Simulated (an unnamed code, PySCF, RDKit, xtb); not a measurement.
**Solving C2H2Ge, step by step**

Task: start from the formula C2H2Ge, draw up candidate structures, narrow them down in stages, and characterise the one that lies lowest at 298.15 K.

The funnel: GFN2-xTB relaxations, single points with a density functional, relaxations at r2SCAN-D4/def2-TZVP, harmonic vibrations, and a last energy at a higher level. All values are calculated.

4 further runs of the same task are left out: 4 set aside as unsound or not needed.

## Step 1: Possible bonding patterns

A program enumerates the bonding patterns with one Lewis structure each (two rings at most, one unusual centre or charged pair), with their diastereomers. O–O, O–halogen and N–halogen bonds and N–N–N chains are not drawn. That gives 9 candidates.

| label | SMILES | spin |
| --- | --- | --- |
| c045 | C#[C][GeH] | triplet |
| c070 | [CH]1=[Ge]=[CH]1 | singlet |
| c174 | C=[C]=[Ge] | triplet |
| c204 | [CH]#[Ge-]=[CH+] | singlet |
| c288 | C=[C]=[Ge] | singlet |
| c553 | [C]=[C]=[GeH2] | singlet |
| c902 | [C+]#[Ge-]=[CH2] | singlet |
| c966 | C#[C][GeH] | singlet |
| c986 | [C]=[C]=[GeH2] | triplet |

Candidates are built by distance geometry, with a force field where one applies, in up to four conformers (letters a to d). 10 starts with atoms placed at random are added, to find patterns that the rules miss.

## Step 2: First filter: tight binding

All 19 starts are relaxed the same way. One of them, c336 (atoms placed at random), in full:

Input file start.xyz:

```xyz
5
c336
C      1.481750     0.240730    -0.483040
C     -0.025350    -1.557430    -1.221010
Ge    -0.702520     0.383790    -0.536070
H      0.863900    -0.966560    -0.465050
H      1.965240    -0.658360     0.108840
```

Command:

```
xtb start.xyz --gfn 2 --opt
```

What it wrote (excerpt; [...] marks lines left out):

```text
* xtb version 6.7.1
[...]
          :  # basis functions                  20          :
[...]
          :  # electrons                        14          :
[...]
          :  Hamiltonian                  GFN2-xTB          :
[...]
          :  net charge                          0          :
          :  unpaired electrons                  0          :
[...]
   *** convergence criteria satisfied after 32 iterations ***
[...]
   *** GEOMETRY OPTIMIZATION CONVERGED AFTER 18 ITERATIONS ***
[...]
   *** convergence criteria satisfied after 3 iterations ***
[...]
         ::                     SUMMARY                     ::
         :::::::::::::::::::::::::::::::::::::::::::::::::::::
         :: total energy              -7.135668764441 Eh    ::
         :: gradient norm              0.000891948224 Eh/a0 ::
         :: HOMO-LUMO gap              3.024445437781 eV    ::
         ::.................................................::
         :: SCC energy                -7.235964491196 Eh    ::
         :: -> isotropic ES           -0.004214202047 Eh    ::
         :: -> anisotropic ES          0.001476457043 Eh    ::
         :: -> anisotropic XC          0.005219492154 Eh    ::
         :: -> dispersion             -0.002346551066 Eh    ::
         :: repulsion energy           0.100295726755 Eh    ::
         :: add. restraining           0.000000000000 Eh    ::
         :: total charge               0.000000000000 e     ::
         :::::::::::::::::::::::::::::::::::::::::::::::::::::
[...]
         7        2.0000           -0.3486394              -9.4870 (HOMO)
         8                         -0.2374931              -6.4625 (LUMO)
[...]
     #   Z          covCN         q      C6AA      α(0)
     1   6          2.799    -0.115    30.891     9.105
     2   6          2.799    -0.115    30.894     9.106
     3  32          1.786     0.179   252.518    33.209
     4   1          0.926     0.025     2.654     2.548
     5   1          0.926     0.025     2.656     2.548
[...]
     #   Z sym  total        # sym  WBO       # sym  WBO       # sym  WBO
 ---------------------------------------------------------------------------
     1   6      3.885 --     2      1.796     3      1.141     5      0.943
     2   6      3.885 --     1      1.796     3      1.140     4      0.943
     3  32      2.382 --     1      1.141     2      1.140
     4   1      0.999 --     2      0.943
     5   1      0.999 --     1      0.943
 ---------------------------------------------------------------------------
[...]
molecular dipole:
                 x           y           z       tot (Debye)
 q only:       -0.403       0.352      -0.028
   full:       -0.194       0.170      -0.013       0.658
molecular quadrupole (traceless):
[...]
          | TOTAL ENERGY               -7.135668764441 Eh   |
          | GRADIENT NORM               0.000891948224 Eh/α |
          | HOMO-LUMO GAP               3.024445437781 eV   |
           -------------------------------------------------
[...]
```

## Step 3: Distinct minima at GFN2-xTB

19 of the 19 relaxations converged; 8 ended on a minimum already found. 11 distinct structures remain:

| label | start | SMILES after | spin | energy (kcal/mol) |
| --- | --- | --- | --- | --- |
| c733 | random and drawn | [CH]1[CH][Ge]1 ‡ | singlet | 0.0 |
| c681 | random and drawn | C#[C][GeH] | singlet | 1.6 |
| c954 | random and drawn | C=[C]=[Ge] | singlet | 9.2 |
| c461 | random | [CH]1[CH][Ge]1 ‡ | singlet | 27.4 |
| c174a | drawn | C=[C]=[Ge] | triplet | 40.9 |
| c645 | random | [C]1[CH2][Ge]1 ‡ | singlet | 41.7 |
| c045a | drawn | C#[C][GeH] | triplet | 65.7 |
| c553a | drawn | [C][C][GeH2] ‡ | singlet | 68.9 |
| c986a | drawn | [C][C][GeH2] ‡ | triplet | 96.6 |
| c204a | drawn | [CH][Ge][CH] ‡ | singlet | 110.4 |
| c902a | drawn | [C][Ge][CH2] ‡ | singlet | 115.9 |

‡ marks the bonded skeleton alone, with all bonds drawn single: no Lewis structure was assigned that passes a check against the bond lengths.

GFN2-xTB has no spin polarisation, so it can't rank spin states and is rough for open shells.

## Step 4: Screening with a density functional

A choice of the minima (the low ones first, few conformers of a pattern, up to a cap) and the lowest that fell apart get a single point at r2SCAN-D4/def2-SVP on the tight-binding geometry, and one at HF/STO-3G for comparison. The lowest singlets are also tried as triplets at the same geometry (label ending in t). The first, c733:

Input file input.yaml:

```yaml
crystal:
  periodic: [false, false, false]
  atoms:
    - symbol: C
      position_ang: [-0.322212, 0.380559, 0.479989]
    - symbol: C
      position_ang: [0.386102, -0.693464, 0.097517]
    - symbol: Ge
      position_ang: [1.465771, 0.466225, 1.197041]
    - symbol: H
      position_ang: [0.136263, -1.548764, -0.510210]
    - symbol: H
      position_ang: [-1.338495, 0.686113, 0.286094]
basis:
  gaussian:
    orbitals: def2-SVP
hamiltonian:
  xc: r2scan
  dispersion: d4
scf:
  lower_state_search: "off"
```

Command:

```
dft run input.yaml --threads 2 --pin off --max-ram 4350MiB --events-out events.jsonl --progress --plain --runs-dir runs
```

What it wrote (excerpt; [...] marks lines left out):

```text
Warning: RAYON_NUM_THREADS=2 ignored (pool sized by the plan → 2); use --threads N
Functional definition: r2SCAN
  name "r2SCAN"
[...]
783 factors; their error is unknown
[...]
mean field -58612.34969403 eV, -2153.9641223779 hartree, gradient 7.0e-6 eV, S^2 0.000000; 0 other end points of the search recorded, 0 dependent functions left out
reference -58612.34970196 eV, -2153.9641226696 hartree; 23, 23 occupied and 47, 47 virtual orbitals, 783 factors
Total energy: -58612.36966603 eV, -2153.9648563356 hartree
Checks for a lower state left out: stability, starts, cluster_reference, orbital_swaps, neighbouring_geometries, increment
```

It took 0.84 s on 2 threads of Arm Neoverse V2, shared host.

Relative energies in kcal/mol, each column from its lowest structure that stays in one piece:

| label | SMILES | spin | GFN2-xTB | HF/STO-3G | r2SCAN-D4/def2-SVP |
| --- | --- | --- | --- | --- | --- |
| c733 | [CH]1[CH][Ge]1 ‡ | singlet | 0.0 | 0.0 | 0.0 |
| c954 | C=[C]=[Ge] | singlet | 9.2 | 34.2 | 15.1 |
| c681 | C#[C][GeH] | singlet | 1.6 | 22.4 | 23.9 |
| c461 | [CH]1[CH][Ge]1 ‡ | singlet | 27.4 | 66.3 | 28.3 |
| c174a | C=[C]=[Ge] | triplet | 40.9 | 33.1 | 30.4 |
| c681t | C#[C][GeH] | triplet | – | – | 57.4 |
| c733t | [CH]1[CH][Ge]1 ‡ | triplet | – | – | 72.1 |

‡ marks the bonded skeleton alone, with all bonds drawn single: no Lewis structure was assigned that passes a check against the bond lengths.

## Step 5: Relaxing the best candidates

3 candidates are relaxed at r2SCAN-D4/def2-TZVP (chosen among the lowest in one piece). The first, c733:

input.yaml: that of step 4 with these lines changed.

```diff
@@ -15,3 +15,4 @@
   gaussian:
-    orbitals: def2-SVP
+    orbitals: def2-TZVP
+total_charge: 0
 hamiltonian:
@@ -20,2 +21,4 @@
 scf:
-  lower_state_search: "off"
+  lower_state_search: off
+relax:
+  f_tol: 0.003
```

Command:

```
dft run input.yaml --threads 2 --pin off --max-ram 4350MiB --events-out events.jsonl --progress --plain --runs-dir runs
```

What it wrote (excerpt; [...] marks lines left out):

```text
Warning: RAYON_NUM_THREADS=2 ignored (pool sized by the plan → 2); use --threads N
[...]
[... 2 set-up lines as earlier in the session ...]
[...]
806 factors; their error is unknown
[...]
mean field -58621.69905389 eV, -2154.3077050159 hartree, gradient 6.3e-6 eV, S^2 0.000000; 0 other end points of the search recorded, 0 dependent functions left out
[...]
reference -58621.69906232 eV, -2154.3077053254 hartree; 23, 23 occupied and 99, 99 virtual orbitals, 806 factors
relax step   1: F+E_penalty+E_count = -58621.71901796 eV  Δ(F+E_penalty+E_count) = +0.000e0 eV  max|allowed force component| = 5.166e-1 eV/Å  Δτ_max = 0.0000 Å  (18 SCF iters, accepted)
[...]
relax step   6: F+E_penalty+E_count = -58621.73286104 eV  Δ(F+E_penalty+E_count) = -1.091e-5 eV  max|allowed force component| = 4.209e-3 eV/Å  Δτ_max = 0.0004 Å  (23 SCF iters, accepted)
[...]
relax step   7: F+E_penalty+E_count = -58621.73286198 eV  Δ(F+E_penalty+E_count) = -9.443e-7 eV  max|allowed force component| = 1.004e-4 eV/Å  Δτ_max = 0.0003 Å  (24 SCF iters, accepted)
Total energy: -58621.73287043 eV, -2154.3089477508 hartree
Atom 0 at    -0.332527     0.371499     0.470917 Å, force    -0.000064     0.000089     0.000063 eV/Å
Atom 1 at     0.371357    -0.695235     0.090882 Å, force     0.000086    -0.000100     0.000031 eV/Å
Atom 2 at     1.453951     0.461023     1.189475 Å, force     0.000024     0.000014    -0.000010 eV/Å
Atom 3 at     0.179215    -1.577952    -0.511773 Å, force    -0.000006    -0.000031    -0.000060 eV/Å
Atom 4 at    -1.344567     0.731334     0.310930 Å, force    -0.000041     0.000030    -0.000024 eV/Å
Dipole moment:    -0.129232    -0.056117    -0.081843 e Å
Checks for a lower state left out: stability, starts, cluster_reference, orbital_swaps, neighbouring_geometries, increment
```

Wall time 10 s (2 threads of Arm Neoverse V2, shared host).

Energy change by step (eV): 0.0000, -0.0080, -0.0136, -0.0138, -0.0138, -0.0138, -0.0138.

After the run. Bond lengths: C1–C2 1.333 Å, C1–Ge3 1.928 Å, C2–Ge3 1.928 Å, C2–H4 1.086 Å, C1–H5 1.086 Å. Angles: C1–C2–Ge3 69.8°, C2–C1–Ge3 69.8°, C1–Ge3–C2 40.5°, C1–C2–H4 135.7°, Ge3–C2–H4 154.6°, C2–C1–H5 135.7°, Ge3–C1–H5 154.6°.

## Step 6: The relaxed candidates

| label | spin | r2SCAN-D4/def2-SVP (kcal/mol) | r2SCAN-D4/def2-TZVP, relaxed (kcal/mol) | time |
| --- | --- | --- | --- | --- |
| c733 | singlet | 0.0 | 0.0 | 10 s |
| c954 | singlet | 15.1 | 15.2 | 6.9 s |
| c681 | singlet | 23.9 | 21.6 | 8.1 s |

c733: Bond lengths: C1–C2 1.333 Å, C1–Ge3 1.928 Å, C2–Ge3 1.928 Å, C2–H4 1.086 Å, C1–H5 1.086 Å. Angles: C1–C2–Ge3 69.8°, C2–C1–Ge3 69.8°, C1–Ge3–C2 40.5°, C1–C2–H4 135.7°, Ge3–C2–H4 154.6°, C2–C1–H5 135.7°, Ge3–C1–H5 154.6°.

c954: Bond lengths: C1–C2 1.318 Å, C1–Ge3 1.782 Å, C2–H4 1.092 Å, C2–H5 1.092 Å. Angles: C2–C1–Ge3 180.0°, C1–C2–H4 122.3°, C1–C2–H5 122.3°, H4–C2–H5 115.3°.

c681: Bond lengths: C1–C2 1.217 Å, C2–Ge3 1.919 Å, Ge3–H4 1.592 Å, C1–H5 1.066 Å. Angles: C1–C2–Ge3 171.5°, C2–C1–H5 178.5°, C2–Ge3–H4 92.6°.

## Step 7: Vibrations and thermal terms

The lowest few in one piece go on as finalists. Harmonic vibrations at r2SCAN-D4/def2-TZVP test each finalist and give the zero-point energy and the thermal terms. The first, c733:

Input file input.yaml:

```yaml
crystal:
  periodic: [false, false, false]
  atoms:
    - {symbol: C, position_ang: [-0.332527, 0.371499, 0.470917]}
    - {symbol: C, position_ang: [0.371357, -0.695235, 0.090882]}
    - {symbol: Ge, position_ang: [1.453951, 0.461023, 1.189475]}
    - {symbol: H, position_ang: [0.179215, -1.577952, -0.511773]}
    - {symbol: H, position_ang: [-1.344567, 0.731334, 0.310930]}
basis:
  gaussian:
    orbitals: def2-TZVP
hamiltonian:
  xc: r2scan
  dispersion: d4
scf:
  lower_state_search: "off"
phonons: {}
```

Command:

```
dft run input.yaml --threads 2 --pin off --max-ram 4350MiB --events-out events.jsonl --progress --plain --runs-dir runs
```

What it wrote (excerpt; [...] marks lines left out):

```text
Warning: RAYON_NUM_THREADS=2 ignored (pool sized by the plan → 2); use --threads N
[... 2 set-up lines as earlier in the session ...]
[...]
806 factors; their error is unknown
[...]
mean field -58621.71289600 eV, -2154.3082137038 hartree, gradient 7.5e-6 eV, S^2 0.000000; 0 other end points of the search recorded, 0 dependent functions left out
[...]
reference -58621.71290445 eV, -2154.3082140144 hartree; 23, 23 occupied and 99, 99 virtual orbitals, 806 factors
[...]
806 factors; their error is unknown
[...]
mean field -58621.71270376 eV, -2154.3082066390 hartree, gradient 5.8e-6 eV, S^2 0.000000; 0 other end points of the search recorded, 0 dependent functions left out
[...]
reference -58621.71271221 eV, -2154.3082069497 hartree; 23, 23 occupied and 99, 99 virtual orbitals, 806 factors
[...]
806 factors; their error is unknown
[...]
reference -58621.71286781 eV, -2154.3082126678 hartree; 23, 23 occupied and 99, 99 virtual orbitals, 806 factors
Total energy: -58621.73287044 eV, -2154.3089477508 hartree
Atom 0 at    -0.332527     0.371499     0.470917 Å, force    -0.000078     0.000117     0.000087 eV/Å
Atom 1 at     0.371357    -0.695235     0.090882 Å, force     0.000091    -0.000138    -0.000004 eV/Å
Atom 2 at     1.453951     0.461023     1.189475 Å, force     0.000023     0.000018    -0.000008 eV/Å
Atom 3 at     0.179215    -1.577952    -0.511773 Å, force    -0.000002    -0.000023    -0.000047 eV/Å
Atom 4 at    -1.344567     0.731334     0.310930 Å, force    -0.000035     0.000026    -0.000029 eV/Å
Dipole moment:    -0.129232    -0.056116    -0.081843 e Å
Vibrations: 603.15 610.56 671.55 878.77 980.17 1072.10 1505.62 3137.76 3164.84 cm⁻¹, zero-point energy 0.782620 eV
Checks for a lower state left out: stability, starts, cluster_reference, orbital_swaps, neighbouring_geometries, increment
```

It took 23 s on 2 threads of Arm Neoverse V2, shared host.

## Step 8: Zero-point energy and free-energy terms

At 298.15 K and 1 atm, ideal gas, rigid rotor and harmonic oscillator:

| label | SMILES | spin | point group | lowest mode (cm⁻¹) | zero-point (kcal/mol) | G − E (kcal/mol) |
| --- | --- | --- | --- | --- | --- | --- |
| c733 | [CH]1[CH][Ge]1 ‡ | singlet | C2v | 603 | 18.0 | 2.1 |
| c954 | C=[C]=[Ge] | singlet | C2v | 166 | 17.5 | 1.3 |
| c681 | C#[C][GeH] | singlet | Cs | 168 | 14.9 | -1.9 |

‡ marks the bonded skeleton alone, with all bonds drawn single: no Lewis structure was assigned that passes a check against the bond lengths.

## Step 9: Energies at the top level

Each finalist gets a single point at CCSD(T)/def2-TZVPP.

c733, CCSD(T)/def2-TZVPP:

input.yaml: that of step 7 with these lines changed.

```diff
@@ -9,9 +9,3 @@
 basis:
-  gaussian:
-    orbitals: def2-TZVP
-hamiltonian:
-  xc: r2scan
-  dispersion: d4
-scf:
-  lower_state_search: "off"
-phonons: {}
+  gaussian: {orbitals: def2-TZVPP}
+correlation: {method: ccsd_t, frozen_orbitals: {Ge: 9, H: 0, C: 1}}
```

Command:

```
dft run input.yaml --threads 2 --pin off --max-ram 4350MiB --events-out events.jsonl --progress --plain --runs-dir runs
```

What it wrote (excerpt; [...] marks lines left out):

```text
Warning: RAYON_NUM_THREADS=2 ignored (pool sized by the plan → 2); use --threads N
Functional definition: HF
  name "HF"
[...]
855 factors; integrals over basis functions are off by at most 1.2e-3 eV
[...]
mean field -58564.83730914 eV, -2152.2180744386 hartree, gradient 1.5e-6 eV, S^2 0.000000; 0 other end points of the search recorded, 0 dependent functions left out
11 core orbitals not correlated: weight in the atoms' cores, before any rotation towards them, 1.000 or more for the frozen orbitals, at most 0.000 for the correlated occupied ones
reference -58564.83730914 eV, -2152.2180744386 hartree; 12, 12 occupied and 115, 115 virtual orbitals, 855 factors
second order -14.64015775 eV of doubles, -0.00000000 eV of singles
cycle   1  -14.35671255 eV  change    2.8e-1 eV  update   9.8e-2
[...]
cycle   9  -14.90364178 eV  change   -5.9e-6 eV  update   1.9e-5
perturbative correction -0.77016313 eV, -0.0283029729 hartree
Total energy: -58580.51111405 eV, -2152.7940761449 hartree
```

Wall time 5.7 s (2 threads of Arm Neoverse V2, shared host); peak memory 0.59 GiB.

## Step 10: c954 at CCSD(T)/def2-TZVPP

Input file input.yaml:

```yaml
basis:
  gaussian:
    orbitals: def2-TZVPP
crystal:
  periodic: [false, false, false]
  atoms:
    - {symbol: C, position_ang: [0.025929, 0.329351, 0.527105]}
    - {symbol: C, position_ang: [-0.628317, -0.729587, 0.094383]}
    - {symbol: Ge, position_ang: [0.911114, 1.761283, 1.111284]}
    - {symbol: H, position_ang: [-0.374490, -1.743485, 0.412142]}
    - {symbol: H, position_ang: [-1.462376, -0.654622, -0.607134]}
correlation:
  method: ccsd_t
  frozen_orbitals: {Ge: 9, H: 0, C: 1}
```

Command:

```
dft run input.yaml --threads 2 --pin off --max-ram 4350MiB --events-out events.jsonl --progress --plain --runs-dir runs
```

What it wrote (excerpt; [...] marks lines left out):

```text
Warning: RAYON_NUM_THREADS=2 ignored (pool sized by the plan → 2); use --threads N
[... 2 set-up lines as earlier in the session ...]
[...]
865 factors; integrals over basis functions are off by at most 6.8e-4 eV
[...]
mean field -58564.10897395 eV, -2152.1913086138 hartree, gradient 2.7e-6 eV, S^2 0.000000; 1 other end points of the search recorded, 0 dependent functions left out; unrestricted orbitals would lower it
11 core orbitals not correlated: weight in the atoms' cores, before any rotation towards them, 1.000 or more for the frozen orbitals, at most 0.000 for the correlated occupied ones
reference -58564.10897395 eV, -2152.1913086138 hartree; 12, 12 occupied and 115, 115 virtual orbitals, 865 factors
second order -14.59434849 eV of doubles, -0.00000000 eV of singles
cycle   1  -14.35324630 eV  change    2.4e-1 eV  update   1.1e-1
[...]
cycle  10  -14.98364889 eV  change    1.9e-5 eV  update   1.8e-5
perturbative correction -0.80375853 eV, -0.0295375813 hartree
Total energy: -58579.89638138 eV, -2152.7714851357 hartree
```

It took 14 s on 2 threads of Arm Neoverse V2, shared host; peak memory 0.77 GiB.

For c954, c681 the log finds that unrestricted Hartree-Fock orbitals lie lower, a sign to watch the closed-shell reference there.

## Step 11: The ranking

Energies in kcal/mol from c733; G adds the thermal terms to the CCSD(T)/def2-TZVPP energy. The columns left of the relaxed level are at the tight-binding geometries.

| label | SMILES | spin | GFN2-xTB | HF/STO-3G | r2SCAN-D4/def2-SVP | r2SCAN-D4/def2-TZVP | HF/def2-TZVPP | MP2/def2-TZVPP | CCSD(T)/def2-TZVPP | G | share at equilibrium | T1 |
| --- | --- | --- | --- | --- | --- | --- | --- | --- | --- | --- | --- | --- |
| c733 | [CH]1[CH][Ge]1 ‡ | singlet | 0.0 | 0.0 | 0.0 | 0.0 | 0.0 | 0.0 | 0.0 | 0.0 | 100.0 % | 0.013 |
| c954 | C=[C]=[Ge] | singlet | 9.2 | 34.2 | 15.1 | 15.2 | 16.8 | 17.9 | 14.2 | 13.4 | < 0.1 % | 0.015 |
| c681 | C#[C][GeH] | singlet | 1.6 | 22.4 | 23.9 | 21.6 | 14.2 | 20.2 | 18.0 | 14.0 | < 0.1 % | 0.014 |

‡ marks the bonded skeleton alone, with all bonds drawn single: no Lewis structure was assigned that passes a check against the bond lengths.

Lowest found: c733, `[CH]1[CH][Ge]1` ‡, a singlet of point group C2v. Bond lengths: C1–C2 1.333 Å, C1–Ge3 1.928 Å, C2–Ge3 1.928 Å, C2–H4 1.086 Å, C1–H5 1.086 Å. Angles: C1–C2–Ge3 69.8°, C2–C1–Ge3 69.8°, C1–Ge3–C2 40.5°, C1–C2–H4 135.7°, Ge3–C2–H4 154.6°, C2–C1–H5 135.7°, Ge3–C1–H5 154.6°.

```xyz
5

C    -0.3325    0.3715    0.4709
C     0.3714   -0.6952    0.0909
Ge    1.4540    0.4610    1.1895
H     0.1792   -1.5780   -0.5118
H    -1.3446    0.7313    0.3109
```

‡ marks the bonded skeleton alone, with all bonds drawn single: no Lewis structure was assigned that passes a check against the bond lengths.

## Step 12: Density, orbitals and dipole (PBE0/def2-TZVPD)

Input file input.yaml:

```yaml
basis:
  gaussian: {orbitals: def2-TZVPD}
crystal:
  periodic: [false, false, false]
  atoms:
    - symbol: C
      position_ang: [-0.332527, 0.371499, 0.470917]
    - symbol: C
      position_ang: [0.371357, -0.695235, 0.090882]
    - symbol: Ge
      position_ang: [1.453951, 0.461023, 1.189475]
    - symbol: H
      position_ang: [0.179215, -1.577952, -0.511773]
    - symbol: H
      position_ang: [-1.344567, 0.731334, 0.310930]
hamiltonian: {xc: pbe0}
output: {forces: true, orbitals: {seedname: orbitals}}
```

Command:

```
dft run input.yaml --threads 2 --pin off --max-ram 4350MiB --events-out events.jsonl --progress --plain --runs-dir runs
```

What it wrote (excerpt; [...] marks lines left out):

```text
Warning: RAYON_NUM_THREADS=2 ignored (pool sized by the plan → 2); use --threads N
Functional definition: PBE0
  name "PBE0"
[...]
876 factors; their error is unknown
[...]
mean field -58613.57490211 eV, -2154.0091479446 hartree, gradient 3.8e-5 eV, S^2 0.000000; 0 other end points of the search recorded, 0 dependent functions left out
[...]
reference -58613.57493013 eV, -2154.0091489742 hartree; 23, 23 occupied and 123, 123 virtual orbitals, 876 factors
Total energy: -58613.57493013 eV, -2154.0091489742 hartree
Atom 0 at    -0.332527     0.371499     0.470917 Å, force     0.072024    -0.049268    -0.002804 eV/Å
Atom 1 at     0.371357    -0.695235     0.090882 Å, force    -0.010581     0.075920     0.041795 eV/Å
Atom 2 at     1.453951     0.461023     1.189475 Å, force    -0.080880    -0.035111    -0.051248 eV/Å
Atom 3 at     0.179215    -1.577952    -0.511773 Å, force     0.000984     0.017466     0.010844 eV/Å
Atom 4 at    -1.344567     0.731334     0.310930 Å, force     0.018453    -0.009008     0.001413 eV/Å
Dipole moment:    -0.105465    -0.045797    -0.066790 e Å
```

Wall time 2.6 s (2 threads of Arm Neoverse V2, shared host).

(Continued in part 2 of 2.)
